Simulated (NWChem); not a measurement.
System meant: DMAc (C$_{4}$H$_{9}$NO); SMILES C(N(C)C)(=O)C

Here is an NWChem input.

```
start job
memory heap 200 mb stack 900 mb global 1100 mb
geometry units angstroms noautoz
  C     -1.119230    -1.502905    -0.107331
  N      0.018502    -0.599047    -0.033648
  C      1.321658    -1.236986    -0.017544
  C     -0.208129     0.759509     0.013800
  C      1.008650     1.676694     0.090289
  O     -1.341646     1.228677    -0.004019
  H     -1.128985    -2.182539     0.755735
  H     -2.029985    -0.905772    -0.112316
  H     -1.071668    -2.109889    -1.021768
  H      2.122609    -0.501342     0.039155
  H      1.471199    -1.837374    -0.926379
  H      1.413180    -1.910758     0.846425
  H      0.635708     2.700920     0.119404
  H      1.607546     1.492809     0.989611
  H      1.665144     1.564041    -0.780113
end
basis spherical
  C library def2-svp
  N library def2-svp
  O library def2-svp
  H library def2-svp
end
dft
  odft
  mult 2
  xc b3lyp
  iterations 150
  mulliken
end
task dft energy
```

End of the output:

```
 Summary of "ao basis" -> "" (spherical)
 ------------------------------------------------------------------------------
       Tag                 Description            Shells   Functions and Types
 ---------------- ------------------------------  ------  ---------------------
 C                          def2-svp                 6       14   3s2p1d
 N                          def2-svp                 6       14   3s2p1d
 O                          def2-svp                 6       14   3s2p1d
 H                          def2-svp                 3        5   2s1p

                                 NWChem DFT Module
                                 -----------------

 Summary of "ao basis" -> "ao basis" (spherical)
 ------------------------------------------------------------------------------
       Tag                 Description            Shells   Functions and Types
 ---------------- ------------------------------  ------  ---------------------
 C                          def2-svp                 6       14   3s2p1d
 N                          def2-svp                 6       14   3s2p1d
 O                          def2-svp                 6       14   3s2p1d
 H                          def2-svp                 3        5   2s1p

      Symmetry analysis of basis
      --------------------------

        a'         87
        a"         42

  number of electrons :                   48
  multiplicity        :                    2
 ------------------------------------------------------------------------
  no. of electrons and multiplicity not compatible                  48
 ------------------------------------------------------------------------
 ------------------------------------------------------------------------
  current input line :
    33: task dft energy
 ------------------------------------------------------------------------
 ------------------------------------------------------------------------
 There is an error in the input file
 ------------------------------------------------------------------------
 For more information see the NWChem manual at https://nwchemgit.github.io

0: no. of electrons and multiplicity not compatible:Received an Error in Communication
```

Can this run be used? If not, why, and what is the fix?

The input was rejected before any calculation. Cause: the multiplicity doesn't fit the number of electrons (an even count wants an odd multiplicity, and the reverse). This input runs:
```
start job
memory heap 200 mb stack 900 mb global 1100 mb
geometry units angstroms noautoz
  C     -1.119230    -1.502905    -0.107331
  N      0.018502    -0.599047    -0.033648
  C      1.321658    -1.236986    -0.017544
  C     -0.208129     0.759509     0.013800
  C      1.008650     1.676694     0.090289
  O     -1.341646     1.228677    -0.004019
  H     -1.128985    -2.182539     0.755735
  H     -2.029985    -0.905772    -0.112316
  H     -1.071668    -2.109889    -1.021768
  H      2.122609    -0.501342     0.039155
  H      1.471199    -1.837374    -0.926379
  H      1.413180    -1.910758     0.846425
  H      0.635708     2.700920     0.119404
  H      1.607546     1.492809     0.989611
  H      1.665144     1.564041    -0.780113
end
basis spherical
  * library def2-svp
end
dft
  xc b3lyp
  iterations 150
  mulliken
end
task dft energy
```
It converges to -287.61985 Ha (B3LYP/def2-SVP).
